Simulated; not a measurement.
# LaCo5: the cost of one run

Program: an electronic-structure code. Level of theory: DFT PBE, scalar-relativistic, plane waves, PAW. These are calculated values, not measurements.

Spin polarisation is switched off on purpose; where the compound carries moments, volume, stiffness and gap are then not the real material's.

## (1) The structure to begin with

The structure is hexagonal, space group P6/mmm (No. 191). Conventional cell: a = 5.109 Å, b = 5.109 Å, c = 3.970 Å, α = 90.00°, β = 90.00°, γ = 120.00°. Around La (site symmetry 6/mmm) lie 18 Co at 2.95 to 3.24 Å. Co (site symmetry -6m2) has 6 Co at 2.47 Å as nearest neighbours. Co (site symmetry mmm) is surrounded by 8 Co at 2.47 to 2.55 Å.

Structure file:

```cif
data_structure
_symmetry_space_group_name_H-M 'P 1'
_symmetry_Int_Tables_number 1
_cell_length_a 5.1090
_cell_length_b 5.1090
_cell_length_c 3.9700
_cell_angle_alpha 90.000
_cell_angle_beta 90.000
_cell_angle_gamma 120.000
_cell_volume 89.74
loop_
_atom_site_label
_atom_site_type_symbol
_atom_site_fract_x
_atom_site_fract_y
_atom_site_fract_z
_atom_site_occupancy
La1 La 0.00000 0.00000 0.00000 1
Co1 Co 0.33333 0.66667 0.00000 1
Co2 Co 0.66667 0.33333 0.00000 1
Co3 Co 0.50000 0.00000 0.50000 1
Co4 Co 0.50000 0.50000 0.50000 1
Co5 Co 0.00000 0.50000 0.50000 1
```

## (2) Full relaxation

The input, input.yaml:

```yaml
crystal:
  lattice:
    - [5.109, 0.0, 0.0]
    - [-2.5545, 4.4245237879, 0.0]
    - [0.0, 0.0, 3.97]
  atoms:
    - { symbol: La, position: [0.0, 0.0, 0.0] }
    - { symbol: Co, position: [0.3333333333, 0.6666666667, 0.0] }
    - { symbol: Co, position: [0.6666666667, 0.3333333333, 0.0] }
    - { symbol: Co, position: [0.5, 0.0, 0.5] }
    - { symbol: Co, position: [0.5, 0.5, 0.5] }
    - { symbol: Co, position: [0.0, 0.5, 0.5] }
basis:
  ecutwfc: 420
  ecutrho_ratio: 4
kpoints:
  mp_grid: { grid: [10, 10, 10] }
hamiltonian:
  xc: pbe
scf:
  occupations: { method: gaussian, width: 0.05 }
output:
  forces: true
  stress: true
  eigenvalues: true
relax:
  f_tol: 0.01
  max_steps: 60
  cell: { stress_tol: 0.04 }
```

The run is started by

```sh
dft run input.yaml --threads 2 --pin off --max-ram 5120MiB --backend cpu --events-out ev --progress --plain --runs-dir out
```

Q: Estimate wall time and peak memory on 2 threads of Intel Xeon at 2.70GHz, shared host.

About 82 s, with a peak of 0.68 GiB.
